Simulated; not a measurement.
# Si3MoPt2: what a guessed cell relaxes into, part 2 of 3

Aim: relax a trial structure of Si3MoPt2 and see where it ends.

DFT PBE, scalar-relativistic, plane waves, PAW.

## 3. Rough relaxation on the coarse mesh

The input, input.yaml:

```yaml
crystal:
  lattice:
    - [0.0, 3.41229228, 5.65544244]
    - [2.91119228, 0.0, 5.65544244]
    - [2.91119228, 3.41229228, 0.0]
  atoms:
    - { symbol: Si, position: [0.26934046, 0.26934046, 0.73065954] }
    - { symbol: Si, position: [0.73065954, 0.73065954, 0.26934046] }
    - { symbol: Si, position: [0.0, 0.0, 0.0] }
    - { symbol: Mo, position: [0.5, 0.5, 0.5] }
    - { symbol: Pt, position: [0.25, 0.25, 0.25] }
    - { symbol: Pt, position: [0.75, 0.75, 0.75] }
basis:
  ecutwfc: 420
kpoints:
  mp_grid: { grid: [4, 4, 4] }
hamiltonian:
  xc: pbe
scf:
  occupations: { method: gaussian, width: 0.1 }
  lower_state_search: "off"
output:
  forces: true
  stress: true
  eigenvalues: true
relax:
  adjacent_minimum: "off"
  f_tol: 0.04
  max_steps: 70
  cell: { stress_tol: 0.4 }
```

Run with:

```console
dft run input.yaml --threads 1 --pin off --max-ram 2560MiB --backend cpu --events-out ev --progress --plain --runs-dir out
```

The log of the run:

```text
Warning: RAYON_NUM_THREADS=1 ignored (pool sized by the plan → 1); use --threads N
Engine: dft, aarch64-unknown-linux-gnu
Pseudopotentials: kind: paw
Pseudopotential: Si, paw, valence charge 4, recommended cutoff 420 eV (normal), Si.paw
Pseudopotential: Mo, paw, valence charge 14, recommended cutoff 420 eV (normal), Mo.paw
Pseudopotential: Pt, paw, valence charge 18, recommended cutoff 420 eV (normal), Pt.paw
Functional definition: PBE
  parameter kappa = 0.804
  parameter beta = 0.06672455060314922
  exchange = pbe_x(kappa = kappa, mu = beta*pi^2/3)
  correlation = pbe_c(beta = beta)
Crystal: 6 atoms, lattice volume = 112.361 Å³
Basis set: ecut = 420 eV, 2225 PW (Γ), exchange–correlation on 90×90×60 points (8 copies of the dense FFT grid, shifted against one another)
Bands: 38, of which v1, the nominal top of the filled ones, is band 31 counted from 1 (30 counted from 0)
Symmetry: 8 space group operations
Space group: Fmmm (ITA 69), of the structure as read, at distance tolerance 4.8e-5 Å
k-points: 18 of 64
Non-local potential: Si, projectors of the file, l = 0: 2, l = 1: 2, l = 2: 2
Non-local potential: Mo, projectors of the file, l = 0: 3, l = 1: 2, l = 2: 2, l = 3: 1
Non-local potential: Pt, projectors of the file, l = 0: 3, l = 1: 2, l = 2: 2, l = 3: 1
PAW form: soft (Blöchl's): semilocal exchange-correlation on the pseudo side does not see the compensation charge
PAW one-centre angular grid: Si, 110 points (default); XC on 64 Gauss nodes
PAW one-centre angular grid: Mo, 590 points (default); XC on 64 Gauss nodes
PAW one-centre angular grid: Pt, 590 points (default); XC on 64 Gauss nodes
Initial density: superposition of atomic densities (neutral atoms: chi_scale 0, normalization atom), corrected by the library's trained network
Initial wavefunctions: pseudopotential atomic-orbital guess
Functional: x = pbe(κ = 0.804, μ = 0.2195149727645171), c = pbe(β = 0.06672455060314922)
SCF iter   1: F=—  HF=-31904.314246 eV  |F-HF|=—  |Δ(HF+E_count)|=         —  Δρ=7.59e-3  dr2=6.12e-2  ethr=1.77e-3  ⟨swp⟩=6.6  Hψ=2817  notcnv=0
preconditioner: auto → Kerker (q_TF=auto, 2.471 Å⁻¹)  [metal: Δε(μ)=0.068 eV  Ē_g=6.165 eV  σ=0.100 eV  W_gap=0.35  n_scr=32 (ndim 8)  ℏωp=21.6 eV  f_vac=0.000  D(μ)=4.00/eV (n_scr^D=32)]
SCF iter   2: F=—  HF=-31904.307583 eV  |F-HF|=—  |Δ(HF+E_count)|=   6.66e-3  Δρ=4.19e-3  dr2=2.69e-2  ethr=9.87e-5  ⟨swp⟩=1.1  Hψ=829  notcnv=0
SCF iter   3: F=—  HF=-31904.303032 eV  |F-HF|=—  |Δ(HF+E_count)|=   4.55e-3  Δρ=6.14e-4  dr2=9.99e-4  ethr=4.33e-5  ⟨swp⟩=2.0  Hψ=734  notcnv=0
SCF iter   4: F=—  HF=-31904.302862 eV  |F-HF|=—  |Δ(HF+E_count)|=   1.70e-4  Δρ=2.23e-4  dr2=9.50e-5  ethr=1.61e-6  ⟨swp⟩=1.9  Hψ=806  notcnv=0
SCF iter   5: F=—  HF=-31904.302820 eV  |F-HF|=—  |Δ(HF+E_count)|=   4.14e-5  Δρ=5.62e-5  dr2=3.84e-6  ethr=1.53e-7  ⟨swp⟩=2.0  Hψ=936  notcnv=0
SCF iter   6: F=—  HF=-31904.302820 eV  |F-HF|=—  |Δ(HF+E_count)|=   2.49e-7  Δρ=1.85e-5  dr2=4.28e-7  ethr=6.20e-9  ⟨swp⟩=2.1  Hψ=988  notcnv=0
SCF iter   7: F=-31904.302821 eV  HF=-31904.302821 eV  |F-HF|=1.66e-9  |Δ(HF+E_count)|=   4.23e-8  Δρ=5.30e-6  dr2=3.33e-8  ethr=1.61e-10  ⟨swp⟩=8.2  Hψ=2695  notcnv=0
SCF 1 converged in 7 iterations: F = -31904.302821 eV  dr2 = 3.33e-8
relax step   1: F+E_penalty+E_count = -31904.30282052 eV  Δ(F+E_penalty+E_count) = +0.000e0 eV  max|allowed force component| = 1.800e0 eV/Å  Δτ_max = 0.0000 Å  P = +10.571 GPa  Ω = 112.361 Å³  (7 SCF iters, dr2 threshold 1.00e-7 eV, accepted)
Crystal: 6 atoms, lattice volume = 115.058 Å³
Basis set: ecut = 420 eV, 2241 PW (Γ), exchange–correlation on 90×90×60 points (8 copies of the dense FFT grid, shifted against one another)
Initial density: handed on by an earlier stage of this run
Initial wavefunctions: those handed on with the density
iter 1 solved again at ethr=6.24e-4 eV; its pass at ethr=3.10e-3 eV (dr2=3.87e-1 eV) is discarded
SCF iter   1: F=—  HF=-31905.481644 eV  |F-HF|=—  |Δ(HF+E_count)|=         —  Δρ=1.15e-2  dr2=3.91e-1  ethr=6.24e-4  ⟨swp⟩=1.0  Hψ=3538  notcnv=0
preconditioner: auto → Kerker (q_TF=auto, 2.461 Å⁻¹)  [metal: Δε(μ)=0.024 eV  Ē_g=5.878 eV  σ=0.100 eV  W_gap=0.13  n_scr=32 (ndim 8)  ℏωp=21.3 eV  f_vac=0.000  D(μ)=5.94/eV (n_scr^D=56)]
SCF iter   2: F=—  HF=-31905.458079 eV  |F-HF|=—  |Δ(HF+E_count)|=   2.36e-2  Δρ=6.14e-3  dr2=1.18e-1  ethr=6.24e-4  ⟨swp⟩=1.0  Hψ=684  notcnv=0
SCF iter   3: F=—  HF=-31905.445571 eV  |F-HF|=—  |Δ(HF+E_count)|=   1.25e-2  Δρ=1.01e-3  dr2=1.49e-3  ethr=1.91e-4  ⟨swp⟩=1.3  Hψ=690  notcnv=0
SCF iter   4: F=—  HF=-31905.445564 eV  |F-HF|=—  |Δ(HF+E_count)|=   7.26e-6  Δρ=2.52e-4  dr2=1.58e-4  ethr=2.40e-6  ⟨swp⟩=2.2  Hψ=991  notcnv=0
SCF iter   5: F=—  HF=-31905.445567 eV  |F-HF|=—  |Δ(HF+E_count)|=   3.57e-6  Δρ=1.09e-4  dr2=1.95e-5  ethr=2.55e-7  ⟨swp⟩=1.9  Hψ=901  notcnv=0
SCF iter   6: F=—  HF=-31905.445566 eV  |F-HF|=—  |Δ(HF+E_count)|=   1.57e-6  Δρ=2.65e-5  dr2=8.52e-7  ethr=3.14e-8  ⟨swp⟩=2.1  Hψ=1056  notcnv=0
SCF iter   7: F=-31905.445566 eV  HF=-31905.445566 eV  |F-HF|=2.26e-9  |Δ(HF+E_count)|=   6.43e-8  Δρ=6.97e-6  dr2=7.34e-8  ethr=9.68e-10  ⟨swp⟩=5.2  Hψ=2536  notcnv=0
SCF 2 converged in 7 iterations: F = -31905.445566 eV  dr2 = 7.34e-8
relax step   2: F+E_penalty+E_count = -31905.44556556 eV  Δ(F+E_penalty+E_count) = -1.143e0 eV  max|allowed force component| = 8.090e-1 eV/Å  Δτ_max = 0.0742 Å  P = +2.282 GPa  Ω = 115.058 Å³  energy of the carried Pulay correction = -7.321e-4 eV  (7 SCF iters, dr2 threshold 6.00e-7 eV, accepted)
Crystal: 6 atoms, lattice volume = 113.730 Å³
Basis set: ecut = 420 eV, 2221 PW (Γ), exchange–correlation on 90×90×60 points (8 copies of the dense FFT grid, shifted against one another)
iter 1 solved again at ethr=9.93e-4 eV; its pass at ethr=3.10e-3 eV (dr2=6.16e-1 eV) is discarded
SCF iter   1: F=—  HF=-31906.188633 eV  |F-HF|=—  |Δ(HF+E_count)|=         —  Δρ=1.55e-2  dr2=6.18e-1  ethr=9.93e-4  ⟨swp⟩=1.0  Hψ=3490  notcnv=0
preconditioner: auto → Kerker (q_TF=auto, 2.466 Å⁻¹)  [metal: Δε(μ)=0.068 eV  Ē_g=5.904 eV  σ=0.100 eV  W_gap=0.37  n_scr=28 (ndim 8)  ℏωp=21.5 eV  f_vac=0.000  D(μ)=5.24/eV (n_scr^D=48)]
SCF iter   2: F=—  HF=-31906.149088 eV  |F-HF|=—  |Δ(HF+E_count)|=   3.95e-2  Δρ=7.74e-3  dr2=1.79e-1  ethr=9.93e-4  ⟨swp⟩=1.0  Hψ=684  notcnv=0
SCF iter   3: F=—  HF=-31906.129399 eV  |F-HF|=—  |Δ(HF+E_count)|=   1.97e-2  Δρ=1.18e-3  dr2=2.74e-3  ethr=2.88e-4  ⟨swp⟩=1.3  Hψ=692  notcnv=0
SCF iter   4: F=—  HF=-31906.129204 eV  |F-HF|=—  |Δ(HF+E_count)|=   1.95e-4  Δρ=3.32e-4  dr2=1.43e-4  ethr=4.43e-6  ⟨swp⟩=2.4  Hψ=1086  notcnv=0
SCF iter   5: F=—  HF=-31906.129234 eV  |F-HF|=—  |Δ(HF+E_count)|=   2.96e-5  Δρ=1.01e-4  dr2=1.76e-5  ethr=2.31e-7  ⟨swp⟩=2.0  Hψ=937  notcnv=0
SCF iter   6: F=—  HF=-31906.129235 eV  |F-HF|=—  |Δ(HF+E_count)|=   9.92e-7  Δρ=2.67e-5  dr2=1.50e-6  ethr=2.83e-8  ⟨swp⟩=2.0  Hψ=1000  notcnv=0
SCF iter   7: F=-31906.129234 eV  HF=-31906.129235 eV  |F-HF|=6.43e-8  |Δ(HF+E_count)|=   1.55e-8  Δρ=8.25e-6  dr2=1.35e-7  ethr=9.68e-10  ⟨swp⟩=6.6  Hψ=2648  notcnv=0
SCF 3 converged in 7 iterations: F = -31906.129234 eV  dr2 = 1.35e-7
relax step   3: F+E_penalty+E_count = -31906.12923448 eV  Δ(F+E_penalty+E_count) = -6.837e-1 eV  max|allowed force component| = 1.995e-1 eV/Å  Δτ_max = 0.0496 Å  P = +0.955 GPa  Ω = 113.730 Å³  energy of the carried Pulay correction = -3.738e-4 eV  (7 SCF iters, dr2 threshold 6.00e-7 eV, accepted)
[... from here on, the SCF cycles and remarks between the steps are left out ...]
relax step   4: F+E_penalty+E_count = -31906.61914409 eV  Δ(F+E_penalty+E_count) = -4.899e-1 eV  max|allowed force component| = 2.932e-1 eV/Å  Δτ_max = 0.0143 Å  P = +1.031 GPa  Ω = 112.938 Å³  energy of the carried Pulay correction = -1.583e-4 eV  (7 SCF iters, dr2 threshold 6.00e-7 eV, accepted)
relax step   5: F+E_penalty+E_count = -31906.65110710 eV  Δ(F+E_penalty+E_count) = -3.196e-2 eV  max|allowed force component| = 3.234e-3 eV/Å  Δτ_max = 0.0221 Å  P = +2.096 GPa  Ω = 113.382 Å³  energy of the carried Pulay correction = -2.793e-4 eV  (7 SCF iters, dr2 threshold 6.00e-7 eV, accepted)
relax step   6: F+E_penalty+E_count = -31906.74297832 eV  Δ(F+E_penalty+E_count) = -9.187e-2 eV  max|allowed force component| = 8.097e-2 eV/Å  Δτ_max = 0.0206 Å  P = -0.452 GPa  Ω = 114.025 Å³  energy of the carried Pulay correction = -4.540e-4 eV  (6 SCF iters, dr2 threshold 6.00e-7 eV, accepted)
relax step   7: F+E_penalty+E_count = -31906.74946260 eV  Δ(F+E_penalty+E_count) = -6.484e-3 eV  max|allowed force component| = 9.079e-2 eV/Å  Δτ_max = 0.0210 Å  P = -0.226 GPa  Ω = 113.320 Å³  energy of the carried Pulay correction = -2.623e-4 eV  (6 SCF iters, dr2 threshold 6.00e-7 eV, accepted)
relax step   8: F+E_penalty+E_count = -31906.75823039 eV  Δ(F+E_penalty+E_count) = -8.768e-3 eV  max|allowed force component| = 1.206e-1 eV/Å  Δτ_max = 0.0237 Å  P = -0.225 GPa  Ω = 112.722 Å³  energy of the carried Pulay correction = -9.905e-5 eV  (6 SCF iters, dr2 threshold 6.00e-7 eV, accepted)
relax step   9: F+E_penalty+E_count = -31906.82419499 eV  Δ(F+E_penalty+E_count) = -6.596e-2 eV  max|allowed force component| = 3.107e-1 eV/Å  Δτ_max = 0.0936 Å  P = -0.155 GPa  Ω = 110.367 Å³  energy of the carried Pulay correction = +5.526e-4 eV  (6 SCF iters, dr2 threshold 6.00e-7 eV, accepted)
relax step  10: F+E_penalty+E_count = -31907.08807091 eV  Δ(F+E_penalty+E_count) = -2.639e-1 eV  max|allowed force component| = 5.682e-1 eV/Å  Δτ_max = 0.1597 Å  P = +0.143 GPa  Ω = 106.497 Å³  energy of the carried Pulay correction = +1.654e-3 eV  (8 SCF iters, dr2 threshold 6.00e-7 eV, accepted)
relax step  11: F+E_penalty+E_count = -31907.11431707 eV  Δ(F+E_penalty+E_count) = -2.625e-2 eV  max|allowed force component| = 1.165e0 eV/Å  Δτ_max = 0.1686 Å  P = +2.751 GPa  Ω = 102.605 Å³  energy of the carried Pulay correction = +2.802e-3 eV  (7 SCF iters, dr2 threshold 6.00e-7 eV, accepted)
relax step  12: F+E_penalty+E_count = -31907.23041345 eV  Δ(F+E_penalty+E_count) = -1.161e-1 eV  max|allowed force component| = 3.356e-1 eV/Å  Δτ_max = 0.1083 Å  P = -0.477 GPa  Ω = 105.767 Å³  energy of the carried Pulay correction = +1.866e-3 eV  (6 SCF iters, dr2 threshold 6.00e-7 eV, accepted)
relax step  13: F+E_penalty+E_count = -31907.21953661 eV  Δ(F+E_penalty+E_count) = +1.088e-2 eV  max|allowed force component| = 7.947e-2 eV/Å  Δτ_max = 0.0336 Å  P = -1.674 GPa  Ω = 106.147 Å³  energy of the carried Pulay correction = +1.755e-3 eV  (6 SCF iters, dr2 threshold 6.00e-7 eV, rejected (line search))
relax step  14: F+E_penalty+E_count = -31907.27147127 eV  Δ(F+E_penalty+E_count) = -4.106e-2 eV  max|allowed force component| = 8.946e-2 eV/Å  Δτ_max = 0.0251 Å  P = -0.301 GPa  Ω = 105.191 Å³  energy of the carried Pulay correction = +2.034e-3 eV  (8 SCF iters, accepted)
relax step  15: F+E_penalty+E_count = -31907.27330859 eV  Δ(F+E_penalty+E_count) = -1.837e-3 eV  max|allowed force component| = 1.055e-2 eV/Å  Δτ_max = 0.0102 Å  P = -0.068 GPa  Ω = 104.961 Å³  energy of the carried Pulay correction = +2.102e-3 eV  (6 SCF iters, dr2 threshold 6.00e-7 eV, accepted)
relax step  16: F+E_penalty+E_count = -31907.30340434 eV  Δ(F+E_penalty+E_count) = -3.010e-2 eV  max|allowed force component| = 9.216e-3 eV/Å  Δτ_max = 0.0000 Å  P = +0.380 GPa  Ω = 104.961 Å³  stress off target by 1.30e0 GPa  SCF on the basis re-selected at this cell (its energy is not comparable with the rows above)  (6 SCF iters)
relax step  17: F+E_penalty+E_count = -31907.30566171 eV  Δ(F+E_penalty+E_count) = -2.257e-3 eV  max|allowed force component| = 2.592e-3 eV/Å  Δτ_max = 0.0015 Å  P = -0.003 GPa  Ω = 105.215 Å³  energy of the carried Pulay correction = -7.352e-5 eV  (6 SCF iters, dr2 threshold 6.00e-7 eV, accepted)
iter 1 solved again at ethr=1.16e-6 eV; its pass at ethr=3.10e-3 eV (dr2=7.19e-4 eV) is discarded
SCF iter   1: F=—  HF=-31907.305696 eV  |F-HF|=—  |Δ(HF+E_count)|=         —  Δρ=3.23e-5  dr2=3.44e-8  ethr=1.16e-6  ⟨swp⟩=3.0  Hψ=4405  notcnv=0
eigensolver tolerance schedule: the retry pair's looser diagonalisation over-reported the residual by 20941.78 of it (diagonalisation noise at an unbounded share of the residual, at the tolerance the schedule requests for it); recorded, not acted on — ethr = c·dr2/N_el stays at c = 1.0e-1
preconditioner: auto → Kerker (q_TF=auto, 2.498 Å⁻¹)  [metal: Δε(μ)=0.040 eV  Ē_g=6.158 eV  σ=0.100 eV  W_gap=0.22  n_scr=26 (ndim 8)  ℏωp=22.3 eV  f_vac=0.000  D(μ)=5.04/eV (n_scr^D=44)]
SCF iter   2: F=—  HF=-31907.305701 eV  |F-HF|=—  |Δ(HF+E_count)|=   5.58e-6  Δρ=1.63e-5  dr2=9.10e-9  ethr=5.54e-11  ⟨swp⟩=3.3  Hψ=1502  notcnv=0
iter 3 did not close the SCF: its close was put off for the readings that it lacked (scf_convergence_deferred on its scf_iter line)
SCF iter   3: F=-31907.305703 eV  HF=-31907.305703 eV  |F-HF|=5.31e-9  |Δ(HF+E_count)|=   1.66e-6  Δρ=1.11e-6  dr2=3.19e-10  ethr=1.47e-11  ⟨swp⟩=2.6  Hψ=1250  notcnv=0
iter 4 did not close the SCF: its close was put off for the readings that it lacked (scf_convergence_deferred on its scf_iter line)
SCF iter   4: F=-31907.305703 eV  HF=-31907.305703 eV  |F-HF|=1.46e-11  |Δ(HF+E_count)|=   5.40e-9  Δρ=2.43e-7  dr2=6.13e-11  ethr=1.00e-12  ⟨swp⟩=1.0  Hψ=684  notcnv=0
iter 5 did not close the SCF: its close was put off for the readings that it lacked (scf_convergence_deferred on its scf_iter line)
SCF iter   5: F=-31907.305703 eV  HF=-31907.305703 eV  |F-HF|=0.00e0  |Δ(HF+E_count)|=  2.18e-11  Δρ=6.43e-8  dr2=6.79e-12  ethr=1.00e-12  ⟨swp⟩=1.0  Hψ=684  notcnv=0
iter 6 did not close the SCF: its close was put off for the readings that it lacked (scf_convergence_deferred on its scf_iter line)
SCF iter   6: F=-31907.305703 eV  HF=-31907.305703 eV  |F-HF|=0.00e0  |Δ(HF+E_count)|=    0.00e0  Δρ=2.99e-8  dr2=1.20e-12  ethr=1.00e-12  ⟨swp⟩=1.0  Hψ=684  notcnv=0
SCF iter   7: F=-31907.305703 eV  HF=-31907.305703 eV  |F-HF|=0.00e0  |Δ(HF+E_count)|=    0.00e0  Δρ=1.11e-8  dr2=1.63e-13  ethr=1.00e-12  ⟨swp⟩=1.1  Hψ=1450  notcnv=0
SCF 18 converged in 7 iterations: F = -31907.305703 eV  dr2 = 1.63e-13
relax step  18: F+E_penalty+E_count = -31907.30570293 eV  Δ(F+E_penalty+E_count) = -4.122e-5 eV  max|allowed force component| = 2.579e-3 eV/Å  Δτ_max = 0.0000 Å  P = -0.003 GPa  Ω = 105.215 Å³  stress off target by 5.29e-2 GPa  SCF on the basis re-selected at this cell (its energy is not comparable with the rows above)  (7 SCF iters)
basis re-selected at this cell: Δ(F+E_penalty+E_count) = -4.122e-5 eV, ΔP = +0.000 GPa vs the last step (what re-selecting the basis moved, of the pressure what is left beyond the Pulay correction that the steps carried, after the strain that the cell walked since its last selection, with what the two solves' SCF thresholds leave and, on support functions, any second-order correction that the steps lacked; it is no measure of the basis error at this ecutwfc). This SCF's stress stands 5.29e-2 GPa from its target on what of the cell is left free (relax.cell.stress_tol is 4.00e-1 GPa) and its largest allowed force component is 2.58e-3 eV/Å (relax.f_tol is 4.00e-2 eV/Å): within both
SCF converged after 7 iterations
Free energy (F): -31907.305703 eV
Harris-Foulkes:  -31907.305703 eV  (|F-HF|=0.00e0)
Internal energy: -31907.280506 eV  (E = F + TS)
E sigma→0 (E₀):  -31907.293105 eV
Entropy (-TS):   -0.025197 eV (-4.199 meV/atom)
Fermi energy:    13.478155 eV
--- Per-component energies (eV) ---
  E_band       = -682.459649
  E_kinetic    = 1843.162087
  E_local      = -6332.619285  (includes V_loc(G=0)·N_el)
  E_nonlocal   = 620.943210
  E_hartree    = 2445.773513
  E_xc         = -873.430739
  E_vxc        = -975.851875  (∫ρ·V_xc dr)
  E_paw        = -23648.104040  (= ΣΔE_a)
  E_vpaw       = -729.641302  (= ΣTr[D̂ρ^β])
  E_aug_tail   = 0.000468  (compensation charges beyond the density's cutoff)
  E_ewald      = -5963.005721
  E_smearing   = -0.025197  (= −TS)
  E_closure    = -0.000000  (closes the sum)
  Σ components = -31907.305703   (vs F -31907.305703, Δ=0.00e0)
--- Forces (eV/Å), atoms counted from 1 ---
  atom   1  Si     0.00000000    -0.00000000    -0.00257915
  atom   2  Si     0.00000000     0.00000000     0.00257915
  atom   3  Si     0.00000000     0.00000000    -0.00000000
  atom   4  Mo     0.00000000     0.00000000     0.00000000
  atom   5  Pt    -0.00000000     0.00000000     0.00000000
  atom   6  Pt     0.00000000     0.00000000    -0.00000000
  max |Σ_I F_I| component: 2.78e-17 eV/Å
--- Stress (GPa, compression-positive) ---
       -0.038967       0.000000      -0.000000
        0.000000       0.052907      -0.000000
       -0.000000      -0.000000      -0.021508
  P = ⅓ Tr σ = -0.0025 GPa (-0.025 kbar)
--- Band table (eV; the first three rows and the last of 18) ---
  k-point 0: bands = ["-85.1453", "-85.1309", "-47.3660", "-39.6434", "-39.6108", "-39.5815", "-39.3401", "-39.0968", "-39.0688", "-21.5281", "-21.4556", "-21.4422", "1.1236", "4.6930", "6.2229", "7.4242", "8.5139", "8.8467", "8.9176", "9.5633", "9.5693", "9.6935", "10.1084", "10.7732", "10.9605", "11.0208", "11.5792", "11.9281", "12.3339", "12.5307", "13.5858", "13.6206", "14.0108", "14.5951", "14.7253", "14.8159", "15.4781", "16.5291"]
  k-point 1: bands = ["-85.1432", "-85.1330", "-47.3660", "-39.6067", "-39.5998", "-39.5861", "-39.3853", "-39.0927", "-39.0729", "-21.5287", "-21.4559", "-21.4424", "1.6603", "4.3425", "6.3980", "7.6832", "7.7557", "8.4036", "8.9805", "9.2522", "9.4207", "9.8399", "10.0746", "10.5168", "10.6829", "11.1062", "11.5994", "11.6639", "12.0731", "12.8597", "13.1036", "13.4652", "14.5094", "14.8738", "15.3193", "15.5647", "16.2057", "18.0464"]
  k-point 2: bands = ["-85.1380", "-85.1380", "-47.3660", "-39.5967", "-39.5966", "-39.4933", "-39.4933", "-39.0828", "-39.0828", "-21.5293", "-21.4562", "-21.4426", "2.8564", "3.2510", "6.5361", "7.4679", "7.7570", "7.9511", "8.8035", "9.0076", "9.5415", "9.8791", "9.9972", "10.3199", "10.9180", "11.0583", "11.1274", "11.6138", "11.9695", "13.0374", "13.2686", "13.7447", "14.7910", "15.0898", "15.3343", "15.7144", "16.2199", "16.7656"]
  k-point 17: bands = ["-85.1453", "-85.1309", "-47.3660", "-39.6434", "-39.6107", "-39.5815", "-39.3401", "-39.0969", "-39.0687", "-21.5281", "-21.4556", "-21.4434", "1.8253", "3.5809", "5.6445", "7.4510", "8.6184", "8.9863", "9.4742", "9.6178", "9.6343", "10.0915", "10.5984", "10.7722", "10.7837", "10.8096", "11.1110", "11.9341", "12.0953", "12.5818", "13.3947", "13.7449", "13.8583", "14.5504", "14.9028", "15.4633", "16.6848", "16.8878"]
--- Relaxed structure (16 steps of the walk, 15 accepted, 2 SCFs on fresh bases) ---
  F+E_penalty+E_count = -31907.30570293 eV   max|allowed force component| = 2.579e-3 eV/Å   (the final SCF, on the basis selected at the relaxed cell)
  cell:  # Å, volume = 105.2152 Å³
    - [0.0, 4.075484067256293, 4.730150466668914]
    - [2.7289416517290053, 0.0, 4.730150466668914]
    - [2.7289416517290053, 4.075484067256293, 0.0]
  atoms:
    - { symbol: Si, position: [0.24058302014394867, 0.24058302014394878, 0.7594169798560513] }
    - { symbol: Si, position: [0.759416979856051, 0.759416979856051, 0.24058302014394894] }
    - { symbol: Si, position: [6.645930130416254e-19, 6.645930130416254e-19, -6.645930130416254e-19] }
    - { symbol: Mo, position: [0.49999999999999994, 0.5, 0.5] }
    - { symbol: Pt, position: [0.24999999999999997, 0.25, 0.25] }
    - { symbol: Pt, position: [0.7499999999999999, 0.7499999999999999, 0.7500000000000001] }
```

It took 85 s on 1 thread of Arm Neoverse V2, shared host; peak memory 0.41 GiB.

Step by step:

```csv
step,E - E(step 1) (eV/cell),largest force component (eV/Å),pressure (GPa),volume (Å³)
1,0.0000,1.8005,10.57,112.36
2,-1.1427,0.8090,2.28,115.06
3,-1.8264,0.1995,0.96,113.73
4,-2.3163,0.2932,1.03,112.94
5,-2.3483,0.0032,2.10,113.38
6,-2.4402,0.0810,-0.45,114.03
7,-2.4466,0.0908,-0.23,113.32
8,-2.4554,0.1206,-0.22,112.72
9,-2.5214,0.3107,-0.15,110.37
10,-2.7852,0.5682,0.14,106.50
11,-2.8115,1.1649,2.75,102.61
12,-2.9276,0.3356,-0.48,105.77
13,-2.9167,0.0795,-1.67,106.15
14,-2.9686,0.0895,-0.30,105.19
15,-2.9705,0.0105,-0.07,104.96
16,-3.0006,0.0092,0.38,104.96
17,-3.0028,0.0026,0.00,105.22
18,-3.0029,0.0026,0.00,105.22
```

Step 1 is the start. Steps 16, 18 each repeat the geometry before them on a plane-wave basis chosen anew, so the energy can jump there without any move. Step 13 was tried and not accepted.

Lengths and angles in the start's conventional setting:

|  | before | after | change |
| --- | --- | --- | --- |
| a (Å) | 5.822 | 5.458 | -6.3 % |
| b (Å) | 6.825 | 8.151 | +19.4 % |
| c (Å) | 11.311 | 9.460 | -16.4 % |
| volume (Å³/atom) | 18.73 | 17.54 | -6.4 % |
| shortest distance (Å) | 2.253 | 2.276 | +1.0 % |
| space group (0.01 Å) | Fmmm | Fmmm | same |

Forces and stress were held to the start's 8 operations: a distortion of lower symmetry was not tested.

(Part 2 of 3 ends here.)
